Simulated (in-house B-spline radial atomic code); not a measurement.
# As⁺: excited configurations

Aim: the energies of several excited configurations of As⁺ above a reference configuration, each from its own self-consistent run.

Method: Dirac-Hartree-Fock, average of configuration, Fermi nucleus, basis-set limit. Code: in-house B-spline radial atomic code version 1.

## (1) The atom as given

| Item | Value |
| --- | --- |
| element | arsenic (Z = 33) |
| charge | +1 |
| electrons | 32 |
| configuration | [Ar] 3d10 4s2 4p2 |
| Hamiltonian | Dirac-Coulomb |
| nucleus | Fermi, rms radius 4.097 fm |

The outer shells:

[Ar] 3d10 4s2 4p2
```
[Ar] core
3d [↑↓][↑↓][↑↓][↑↓][↑↓]
4s [↑↓]
4p [↑ ][↑ ][  ]
```

The boxes draw the filling by Hund's rule, which heavy ions in jj coupling don't follow; these runs average over all states of the configuration.

Input settings:

```ini
Z = 33
electrons = 32.0
configuration = [Ar] 3d10 4s2 4p2
hamiltonian = dirac
method = hf
spin_polarised = False
nucleus = fermi
rms_radius = 4.0968
mass_number = 75
atomic_mass = 74.921594562
speed_of_light = 137.035999084
```

This reference run was done before. Its total energy is -2259.134741 hartree, and its levels are (the highest eight at most):

| orbital | occupation | energy (eV) | <r> (bohr) |
| --- | --- | --- | --- |
| 3s1/2 | 2 | -235.44 | 0.5955 |
| 3p1/2 | 2 | -175.22 | 0.6093 |
| 3p3/2 | 4 | -169.89 | 0.6191 |
| 3d3/2 | 4 | -66.897 | 0.6665 |
| 3d5/2 | 6 | -66.096 | 0.6711 |
| 4s1/2 | 2 | -27.904 | 1.919 |
| 4p1/2 | 0.666667 | -17.897 | 2.309 |
| 4p3/2 | 1.33333 | -17.575 | 2.342 |

## (2) [Ar] 3d10 4s1 4p2 6f1

The settings differ from step 1 so:

```diff
@@ -2,3 +2,3 @@
 electrons = 32.0
-configuration = [Ar] 3d10 4s2 4p2
+configuration = [Ar] 3d10 4s1 4p2 6f1
 hamiltonian = dirac
```

Results of the run (chosen fields of its result record, rounded):

```text
{
  "status": "converged",
  "iterations": 9,
  "energy [hartree]": {"total": -2258.18818282, "kinetic": 2310.14767721, "nuclear": -5430.74628829, "coulomb": 943.609891774, "exact_exchange": -81.1994635146},
  "breit [hartree]": {"gaunt": 1.165685, "retardation": -0.1094185, "frequency_dependence": -0.004531955},
  "qed [hartree]": {"self_energy": 0.7803819, "uehling": -0.07605357, "wichmann_kroll": 0.0007309903},
  "recoil [hartree]": 0.01215957,
  "total_with_corrections [hartree]": -2256.41922905,
  "orbitals [hartree, bohr; first row names the columns]": [
    ["name", "occ", "eps", "<r>"],
    ["1s1/2", 2.0, -440.01932, 0.045476],
    ["2s1/2", 2.0, -58.604248, 0.20179],
    ["2p1/2", 2.0, -52.218949, 0.17464],
    ["2p3/2", 4.0, -50.861061, 0.17828],
    ["3s1/2", 2.0, -9.0751122, 0.59603],
    ["3p1/2", 2.0, -6.8689385, 0.60879],
    ["3p3/2", 4.0, -6.6729561, 0.61856],
    ["3d3/2", 4.0, -2.8873772, 0.66368],
    ["3d5/2", 6.0, -2.8579114, 0.6681],
    ["4s1/2", 1.0, -1.4114983, 1.8269],
    ["4p1/2", 0.66667, -0.961384, 2.1484],
    ["4p3/2", 1.3333, -0.94735096, 2.1757],
    ["6f5/2", 0.42857, -0.05602037, 23.715],
    ["6f7/2", 0.57143, -0.056023347, 23.713]
  ],
  "sum_r [bohr^k]": {"-1": 164.5685, "1": 42.97817, "2": 662.3883},
  "energy_minus_base [hartree]": 0.946557916,
  "energy_minus_base_with_corrections [hartree]": 0.945866816
}
```

Wall time 3.5 s (1 thread, shared host).

energy_minus_base is the energy less that of the reference run.

Radial density 4πr²n(r) and radial functions P(r) = rR(r):

| r (bohr) | 4πr²n | 4s1/2 | 4p3/2 | 6f7/2 |
| --- | --- | --- | --- | --- |
| 0.00584 | 8.074 | 0.0720 | 0.0034 | 0.0000 |
| 0.00965 | 16.66 | 0.1021 | 0.0086 | 0.0000 |
| 0.0160 | 29.35 | 0.1307 | 0.0212 | 0.0000 |
| 0.0264 | 39.81 | 0.1353 | 0.0483 | 0.0000 |
| 0.0437 | 38.15 | 0.0764 | 0.0987 | 0.0000 |
| 0.0723 | 33.29 | -0.0725 | 0.1650 | 0.0000 |
| 0.120 | 45.38 | -0.2267 | 0.1867 | 0.0000 |
| 0.198 | 39.26 | -0.1335 | 0.0484 | 0.0001 |
| 0.327 | 24.58 | 0.2570 | -0.2319 | 0.0004 |
| 0.541 | 30.44 | 0.3274 | -0.2837 | 0.0013 |
| 0.895 | 11.99 | -0.3067 | 0.1590 | 0.0044 |
| 1.48 | 2.777 | -0.8320 | 0.6813 | 0.0152 |
| 2.45 | 1.161 | -0.5501 | 0.6473 | 0.0498 |
| 4.05 | 0.1135 | -0.1046 | 0.2108 | 0.1253 |
| 6.70 | 0.01756 | -0.0032 | 0.0149 | 0.1308 |
| 11.1 | 0.01974 | 0.0000 | 0.0001 | -0.1405 |
| 18.3 | 0.0008802 | 0.0000 | 0.0000 | 0.0297 |
| 30.3 | 0.04667 | 0.0000 | 0.0000 | 0.2160 |
| 50.2 | 0.0001049 | 0.0000 | 0.0000 | 0.0102 |
| 83.0 | 2.141e-11 | 0.0000 | 0.0000 | 0.0000 |

Clear maxima of the radial density (full grid of the record): 0.034, 0.15, 0.54, 14, 24 bohr.

## (3) Configuration [Ne] 3s2 3p5 3d10 4s2 4p2 8s1

The settings differ from step 2 so:

```diff
@@ -2,3 +2,3 @@
 electrons = 32.0
-configuration = [Ar] 3d10 4s1 4p2 6f1
+configuration = [Ne] 3s2 3p5 3d10 4s2 4p2 8s1
 hamiltonian = dirac
```

Main fields:

```text
{
  "status": "converged",
  "iterations": 9,
  "energy [hartree]": {"total": -2253.14867738, "kinetic": 2305.0413125, "nuclear": -5407.94015039, "coulomb": 929.245232899, "exact_exchange": -79.4950723952},
  "breit [hartree]": {"gaunt": 1.159077, "retardation": -0.1083379, "frequency_dependence": -0.004460238},
  "qed [hartree]": {"self_energy": 0.7812753, "uehling": -0.07614832, "wichmann_kroll": 0.0007318896},
  "recoil [hartree]": 0.01216554,
  "total_with_corrections [hartree]": -2251.38437408,
  "orbitals [hartree, bohr; first row names the columns]": [
    ["name", "occ", "eps", "<r>"],
    ["1s1/2", 2.0, -440.70831, 0.045472],
    ["2s1/2", 2.0, -59.173814, 0.20167],
    ["2p1/2", 2.0, -52.790397, 0.17476],
    ["2p3/2", 4.0, -51.431119, 0.17841],
    ["3s1/2", 2.0, -9.4152551, 0.59064],
    ["3p1/2", 1.6667, -7.299834, 0.60069],
    ["3p3/2", 3.3333, -7.1013969, 0.61001],
    ["3d3/2", 4.0, -3.2714835, 0.64209],
    ["3d5/2", 6.0, -3.2412679, 0.64594],
    ["4s1/2", 2.0, -1.4821493, 1.7613],
    ["4p1/2", 0.66667, -1.060152, 2.0289],
    ["4p3/2", 1.3333, -1.0434145, 2.0546],
    ["8s1/2", 1.0, -0.064945909, 23.176]
  ],
  "sum_r [bohr^k]": {"-1": 163.8774, "1": 43.00776, "2": 623.7039},
  "energy_minus_base [hartree]": 5.98606335,
  "energy_minus_base_with_corrections [hartree]": 5.98072179
}
```

It took 2.8 s on 1 thread, shared host.

## (4) [Ne] 3s2 3p5 3d10 4s2 4p2 5d1

The settings differ from step 3 so:

```diff
@@ -2,3 +2,3 @@
 electrons = 32.0
-configuration = [Ne] 3s2 3p5 3d10 4s2 4p2 8s1
+configuration = [Ne] 3s2 3p5 3d10 4s2 4p2 5d1
 hamiltonian = dirac
```

Main fields:

```text
{
  "status": "converged",
  "iterations": 10,
  "energy [hartree]": {"total": -2253.22223114, "kinetic": 2305.1130324, "nuclear": -5410.56843876, "coulomb": 931.734611293, "exact_exchange": -79.5014360777},
  "breit [hartree]": {"gaunt": 1.159056, "retardation": -0.108336, "frequency_dependence": -0.004460154},
  "qed [hartree]": {"self_energy": 0.781261, "uehling": -0.07614707, "wichmann_kroll": 0.0007318776},
  "recoil [hartree]": 0.01216583,
  "total_with_corrections [hartree]": -2251.45795998,
  "orbitals [hartree, bohr; first row names the columns]": [
    ["name", "occ", "eps", "<r>"],
    ["1s1/2", 2.0, -440.62808, 0.045472],
    ["2s1/2", 2.0, -59.09291, 0.20167],
    ["2p1/2", 2.0, -52.709633, 0.17476],
    ["2p3/2", 4.0, -51.350349, 0.17841],
    ["3s1/2", 2.0, -9.3346894, 0.59067],
    ["3p1/2", 1.6667, -7.2194462, 0.6007],
    ["3p3/2", 3.3333, -7.0210177, 0.61002],
    ["3d3/2", 4.0, -3.1913071, 0.6421],
    ["3d5/2", 6.0, -3.1610957, 0.64595],
    ["4s1/2", 2.0, -1.4032888, 1.7653],
    ["4p1/2", 0.66667, -0.9831885, 2.0365],
    ["4p3/2", 1.3333, -0.96658723, 2.0625],
    ["5d3/2", 0.4, -0.13870032, 9.3478],
    ["5d5/2", 0.6, -0.13854486, 9.3616]
  ],
  "sum_r [bohr^k]": {"-1": 163.9571, "1": 29.21179, "2": 125.2796},
  "energy_minus_base [hartree]": 5.91250959,
  "energy_minus_base_with_corrections [hartree]": 5.90713589
}
```

It took 1.5 s on 1 thread, shared host.

## (5) [Ar] 3d10 4s1 4p2 5s1

The settings differ from step 4 so:

```diff
@@ -2,3 +2,3 @@
 electrons = 32.0
-configuration = [Ne] 3s2 3p5 3d10 4s2 4p2 5d1
+configuration = [Ar] 3d10 4s1 4p2 5s1
 hamiltonian = dirac
```

Main fields:

```text
{
  "status": "converged",
  "iterations": 12,
  "energy [hartree]": {"total": -2258.44444721, "kinetic": 2310.41089637, "nuclear": -5436.54739497, "coulomb": 948.901131247, "exact_exchange": -81.2090798587},
  "breit [hartree]": {"gaunt": 1.165734, "retardation": -0.1094188, "frequency_dependence": -0.004531105},
  "qed [hartree]": {"self_energy": 0.7804596, "uehling": -0.07606063, "wichmann_kroll": 0.0007310578},
  "recoil [hartree]": 0.01216123,
  "total_with_corrections [hartree]": -2256.6753714,
  "orbitals [hartree, bohr; first row names the columns]": [
    ["name", "occ", "eps", "<r>"],
    ["1s1/2", 2.0, -439.84605, 0.045476],
    ["2s1/2", 2.0, -58.432597, 0.20179],
    ["2p1/2", 2.0, -52.046622, 0.17464],
    ["2p3/2", 4.0, -50.688742, 0.17828],
    ["3s1/2", 2.0, -8.9047569, 0.59602],
    ["3p1/2", 2.0, -6.6975224, 0.60887],
    ["3p3/2", 4.0, -6.5015549, 0.61865],
    ["3d3/2", 4.0, -2.716083, 0.66402],
    ["3d5/2", 6.0, -2.6866246, 0.66845],
    ["4s1/2", 1.0, -1.2222619, 1.7857],
    ["4p1/2", 0.66667, -0.80025337, 2.1792],
    ["4p3/2", 1.3333, -0.78658813, 2.2085],
    ["5s1/2", 1.0, -0.34748399, 4.9983]
  ],
  "sum_r [bohr^k]": {"-1": 164.7443, "1": 24.28951, "2": 51.65256},
  "energy_minus_base [hartree]": 0.690293525,
  "energy_minus_base_with_corrections [hartree]": 0.689724467
}
```

Run time: 1.7 s. Hardware: 1 thread, shared host.

## (6) Run with [Ne] 3s2 3p5 3d10 4s2 4p2 5g1

The settings differ from step 5 so:

```diff
@@ -2,3 +2,3 @@
 electrons = 32.0
-configuration = [Ar] 3d10 4s1 4p2 5s1
+configuration = [Ne] 3s2 3p5 3d10 4s2 4p2 5g1
 hamiltonian = dirac
```

Main fields:

```text
{
  "status": "converged",
  "iterations": 9,
  "energy [hartree]": {"total": -2253.16374291, "kinetic": 2305.05577466, "nuclear": -5408.68778682, "coulomb": 929.961965436, "exact_exchange": -79.4936961852},
  "breit [hartree]": {"gaunt": 1.159072, "retardation": -0.1083377, "frequency_dependence": -0.004460304},
  "qed [hartree]": {"self_energy": 0.7812687, "uehling": -0.07614773, "wichmann_kroll": 0.0007318839},
  "recoil [hartree]": 0.01216565,
  "total_with_corrections [hartree]": -2251.39945036,
  "orbitals [hartree, bohr; first row names the columns]": [
    ["name", "occ", "eps", "<r>"],
    ["1s1/2", 2.0, -440.68544, 0.045472],
    ["2s1/2", 2.0, -59.150791, 0.20167],
    ["2p1/2", 2.0, -52.767432, 0.17476],
    ["2p3/2", 4.0, -51.408153, 0.17841],
    ["3s1/2", 2.0, -9.3920941, 0.59065],
    ["3p1/2", 1.6667, -7.2767577, 0.60068],
    ["3p3/2", 3.3333, -7.0783182, 0.61],
    ["3d3/2", 4.0, -3.2484014, 0.64207],
    ["3d5/2", 6.0, -3.218185, 0.64592],
    ["4s1/2", 2.0, -1.4581319, 1.7611],
    ["4p1/2", 0.66667, -1.0361922, 2.0275],
    ["4p3/2", 1.3333, -1.0194295, 2.0531],
    ["5g7/2", 0.44444, -0.080009271, 13.746],
    ["5g9/2", 0.55556, -0.080009181, 13.746]
  ],
  "sum_r [bohr^k]": {"-1": 163.9001, "1": 33.57386, "2": 231.1044},
  "energy_minus_base [hartree]": 5.97099783,
  "energy_minus_base_with_corrections [hartree]": 5.9656455
}
```

Wall time 3.4 s (1 thread, shared host).

## (7) [Ne] 3s2 3p5 3d10 4s2 4p2 7f1

The settings differ from step 6 so:

```diff
@@ -2,3 +2,3 @@
 electrons = 32.0
-configuration = [Ne] 3s2 3p5 3d10 4s2 4p2 5g1
+configuration = [Ne] 3s2 3p5 3d10 4s2 4p2 7f1
 hamiltonian = dirac
```

Main fields:

```text
{
  "status": "converged",
  "iterations": 9,
  "energy [hartree]": {"total": -2253.12485178, "kinetic": 2305.01686779, "nuclear": -5407.41750934, "coulomb": 928.769536147, "exact_exchange": -79.49374638},
  "breit [hartree]": {"gaunt": 1.159071, "retardation": -0.1083376, "frequency_dependence": -0.0044603},
  "qed [hartree]": {"self_energy": 0.7812686, "uehling": -0.07614772, "wichmann_kroll": 0.0007318838},
  "recoil [hartree]": 0.01216537,
  "total_with_corrections [hartree]": -2251.36056009,
  "orbitals [hartree, bohr; first row names the columns]": [
    ["name", "occ", "eps", "<r>"],
    ["1s1/2", 2.0, -440.72393, 0.045472],
    ["2s1/2", 2.0, -59.189266, 0.20167],
    ["2p1/2", 2.0, -52.805909, 0.17476],
    ["2p3/2", 4.0, -51.44663, 0.17841],
    ["3s1/2", 2.0, -9.4305563, 0.59065],
    ["3p1/2", 1.6667, -7.3152207, 0.60068],
    ["3p3/2", 3.3333, -7.1167809, 0.61],
    ["3d3/2", 4.0, -3.2868658, 0.64207],
    ["3d5/2", 6.0, -3.2566492, 0.64591],
    ["4s1/2", 2.0, -1.4965672, 1.7612],
    ["4p1/2", 0.66667, -1.0746588, 2.0278],
    ["4p3/2", 1.3333, -1.0579008, 2.0535],
    ["7f5/2", 0.42857, -0.041117337, 33.425],
    ["7f7/2", 0.57143, -0.041118985, 33.423]
  ],
  "sum_r [bohr^k]": {"-1": 163.8616, "1": 53.25299, "2": 1288.555},
  "energy_minus_base [hartree]": 6.00988895,
  "energy_minus_base_with_corrections [hartree]": 6.00453578
}
```

Wall time 5.6 s (1 thread, shared host).

## (8) All configurations in order

| net move | configuration | energy above the reference (eV) | with Breit, QED, recoil (eV) | largest <r> (bohr) |
| --- | --- | --- | --- | --- |
| 4s → 5s | [Ar] 3d10 4s1 4p2 5s1 | 18.784 | 18.768 | 5.00 |
| 4s → 6f | [Ar] 3d10 4s1 4p2 6f1 | 25.757 | 25.738 | 23.7 |
| 3p → 5d | [Ne] 3s2 3p5 3d10 4s2 4p2 5d1 | 160.89 | 160.74 | 9.36 |
| 3p → 5g | [Ne] 3s2 3p5 3d10 4s2 4p2 5g1 | 162.48 | 162.33 | 13.7 |
| 3p → 8s | [Ne] 3s2 3p5 3d10 4s2 4p2 8s1 | 162.89 | 162.74 | 23.2 |
| 3p → 7f | [Ne] 3s2 3p5 3d10 4s2 4p2 7f1 | 163.54 | 163.39 | 33.4 |

Quantum defects of the promoted electron, δ = n − ζ/√(−2ε) with ζ = 2 and ε its orbital energy in hartree:

| promotion | δ |
| --- | --- |
| 4s → 5s | 2.601 |
| 4s → 6f | 0.025 |
| 3p → 5d | 1.201 |
| 3p → 5g | 0.000 |
| 3p → 8s | 2.451 |
| 3p → 7f | 0.026 |

**Reading.** The energies run from 18.784 eV (4s → 5s) to 163.54 eV (3p → 7f). Koopmans' estimate of the ionisation threshold is 17.575 eV; 6 configurations exceed it by over 2 % and could autoionise. Of those tabulated, the defect is largest for 5s (2.60) and least for 5g (0.00): low angular momentum penetrates the core, high angular momentum stays outside it. Two partly filled shells share a symmetry and can mix in the average, which may lower the energy, for: 4s → 5s; 3p → 5d; 3p → 5g; 3p → 8s; 3p → 7f. These are averages over configurations, without correlation, not spectroscopic levels.
